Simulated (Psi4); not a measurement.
# GeHCl3 (SMILES [Cl][GeH]([Cl])[Cl]) at SCAN/aug-cc-pVTZ (density fitting with def2-universal-jkfit, sweep point 9)

What is the vertical singlet–triplet gap of GeHCl3 at SCAN/aug-cc-pVTZ (density fitting with def2-universal-jkfit, sweep point 9)? The job is set up through a Python script.

The results are computed with Psi4 1.11.

2 further runs of the same task are left out: 1 that didn't finish, 1 set aside as unsound or not needed. Runs told in other sessions of the task aren't counted.

## Step 1: The molecule

GeHCl3 has 5 atoms, charge 0, and is taken as a singlet. As SMILES, `[Cl][GeH]([Cl])[Cl]`. The coordinates come from a PBE0-D4/def2-TZVP relaxation.

Bond lengths: Cl1–Ge2 2.126 Å, Ge2–Cl3 2.126 Å, Ge2–Cl4 2.126 Å, Ge2–H5 1.525 Å. Angles: Cl1–Ge2–Cl3 108.5°, Cl1–Ge2–Cl4 108.5°, Cl3–Ge2–Cl4 108.5°, Cl1–Ge2–H5 110.4°, Cl3–Ge2–H5 110.5°, Cl4–Ge2–H5 110.5°.

## Step 2: A single-point energy at SCAN/aug-cc-pVTZ (density fitting with def2-universal-jkfit, sweep point 9)

cl3geh.py reads:

```python
import psi4

psi4.set_memory('1600 MB')
psi4.set_num_threads(1)
psi4.core.set_output_file('run.log', False)

molecule = psi4.geometry("""
Cl    -1.177700    -0.012800     1.700700
Ge     0.102400     0.090600     0.006200
Cl     1.117900    -1.767600    -0.185300
Cl    -1.095100     0.385600    -1.725800
H      1.102600     1.230700     0.163000
units angstrom
symmetry c1
""")

psi4.set_options({
    'reference': 'rks',
    'puream': True,
    'scf_type': 'df',
    'dft_radial_points': 99,
    'dft_spherical_points': 590,
    'df_basis_scf': 'def2-universal-jkfit',
})

e, wfn = psi4.energy('scan/aug-cc-pVTZ', return_wfn=True)
print('E =', round(e, 9))
```

The run is started by

```sh
python cl3geh.py
```

run.log, cut to the lines that bear on the results:

```text
[...]
  Running in c1 symmetry.
[...]
  Nuclear repulsion =  559.185580250140447
[...]
  Multiplicity = 1
[...]
  Nalpha       = 42
  Nbeta        = 42
[...]
    Number of basis functions: 232
[...]
   @DF-RKS iter   1: -3457.39406965031048   -1.69319e+00   1.01104e-02 DIIS/ADIIS
[...]
   @DF-RKS iter   9: -3458.70826191878268   -2.39397e-08   3.69933e-07 DIIS
[...]
    Orbital Energies [Eh]
    ---------------------
    Doubly Occupied:
       1A   -398.357812     2A   -101.269539     3A   -101.269521
       4A   -101.269490     5A    -49.720871     6A    -44.201422
       7A    -44.201421     8A    -44.199822     9A     -9.392074
      10A     -9.392056    11A     -9.392027    12A     -7.136619
      13A     -7.136601    14A     -7.136574    15A     -7.130225
      16A     -7.130206    17A     -7.130176    18A     -7.130143
      19A     -7.130127    20A     -7.130097    21A     -6.259417
      22A     -4.407684    23A     -4.407683    24A     -4.403398
      25A     -1.219891    26A     -1.219887    27A     -1.216047
      28A     -1.215161    29A     -1.215158    30A     -0.831146
      31A     -0.796019    32A     -0.795992    33A     -0.542860
      34A     -0.405713    35A     -0.403032    36A     -0.403011
[...]
  @DF-RKS Final Energy: -3458.70826191878268
   => Energetics <=
    Nuclear Repulsion Energy =            559.1855802501404469
    One-Electron Energy =               -5916.1604321535414783
    Two-Electron Energy =                2062.7930273240453971
    DFT Exchange-Correlation Energy =    -164.5264373394270763
    Empirical Dispersion Energy =           0.0000000000000000
    VV10 Nonlocal Energy =                  0.0000000000000000
    Total Energy =                      -3458.7082619187826822
[...]
 Multipole Moments:
 ------------------------------------------------------------------------------------
     Multipole            Electronic (a.u.)      Nuclear  (a.u.)        Total (a.u.)
 ------------------------------------------------------------------------------------
 L = 1.  Multiply by 2.5417464519 to convert [e a0] to [Debye]
 Dipole X            :          1.2091765           -0.8405712            0.3686053
 Dipole Y            :          1.3783687           -0.9581349            0.4202338
 Dipole Z            :          0.1896759           -0.1315090            0.0581669
 Magnitude           :                                                    0.5620051
[...]
```

The script printed:

```text
E = -3458.708261919
```

Run time: 1.8 min. Hardware: 1 thread of Intel Xeon Platinum 8223CL at 3.00GHz (Skylake/Cascade Lake), shared host; peak memory 1.7 GiB.

## Step 3: The triplet

cl3geh.py reads:

```python
import psi4

psi4.set_memory(1600000000)
psi4.set_num_threads(1)
psi4.set_output_file('psi4.out', False)

molecule = psi4.geometry("""
0 3
Cl    -1.177700    -0.012800     1.700700
Ge     0.102400     0.090600     0.006200
Cl     1.117900    -1.767600    -0.185300
Cl    -1.095100     0.385600    -1.725800
H      1.102600     1.230700     0.163000
symmetry c1
""")

options = {'basis': 'aug-cc-pVTZ', 'reference': 'uks', 'puream': True, 'scf_type': 'df', 'dft_radial_points': 99, 'dft_spherical_points': 590, 'maxiter': 100, 'df_basis_scf': 'def2-universal-jkfit'}
psi4.set_options(options)

result, w = psi4.energy("SCAN", molecule=molecule, return_wfn=True)
print('E =', round(result, 9))
```

The run is started by

```sh
python cl3geh.py
```

psi4.out, cut to the lines that bear on the results:

```text
[...]
  Running in c1 symmetry.
[...]
  Nuclear repulsion =  559.185580250140447
[...]
  Multiplicity = 3
[...]
  Nalpha       = 43
  Nbeta        = 41
[...]
    Number of basis functions: 232
[...]
   @DF-UKS iter   1: -3457.05645880226893   -1.35558e+00   1.04265e-02 ADIIS/DIIS
[...]
   @DF-UKS iter  21: -3458.49433642210033   -3.46174e-07   8.86033e-07 DIIS
[...]
   @S^2 Observed:                2.006207350E+00
[...]
  @DF-UKS Final Energy: -3458.49433642210033
   => Energetics <=
    Nuclear Repulsion Energy =            559.1855802501404469
    One-Electron Energy =               -5916.6448227799010056
    Two-Electron Energy =                2063.4756408117677893
    DFT Exchange-Correlation Energy =    -164.5107347041077333
    Empirical Dispersion Energy =           0.0000000000000000
    VV10 Nonlocal Energy =                  0.0000000000000000
    Total Energy =                      -3458.4943364221003321
  UHF NO Occupations:
  HONO-2 :   41  A 1.9987041
  HONO-1 :   42  A 1.0000000
[...]
 Multipole Moments:
 ------------------------------------------------------------------------------------
     Multipole            Electronic (a.u.)      Nuclear  (a.u.)        Total (a.u.)
 ------------------------------------------------------------------------------------
 L = 1.  Multiply by 2.5417464519 to convert [e a0] to [Debye]
 Dipole X            :          0.9762522           -0.8405712            0.1356810
 Dipole Y            :          1.1148829           -0.9581349            0.1567480
 Dipole Z            :          0.1528630           -0.1315090            0.0213540
 Magnitude           :                                                    0.2084113
[...]
```

On the terminal:

```text
E = -3458.494336422
```

It took 5.3 min on 1 thread of Intel Xeon Platinum 8223CL at 3.00GHz (Skylake/Cascade Lake), shared host; peak memory 1.7 GiB.

## Step 4: Outcome

Level: SCAN/aug-cc-pVTZ (density fitting with def2-universal-jkfit, sweep point 9).

```
                                        quantity           value
                           singlet: total energy  -3458.70826 Eh
                          singlet: dipole moment          1.43 D
                            singlet: HOMO energy        -8.37 eV
                            singlet: LUMO energy        -2.29 eV
                          singlet: HOMO–LUMO gap         6.08 eV
                           triplet: total energy  -3458.49434 Eh
                          triplet: dipole moment          0.53 D
     triplet: HOMO energy (highest over α and β)        -2.85 eV
                                   triplet: ⟨S²⟩           2.006
vertical energy of the triplet above the singlet        5.821 eV
```

**Reading.** At this shape the triplet lies 5.82 eV (134 kcal/mol) above the singlet.
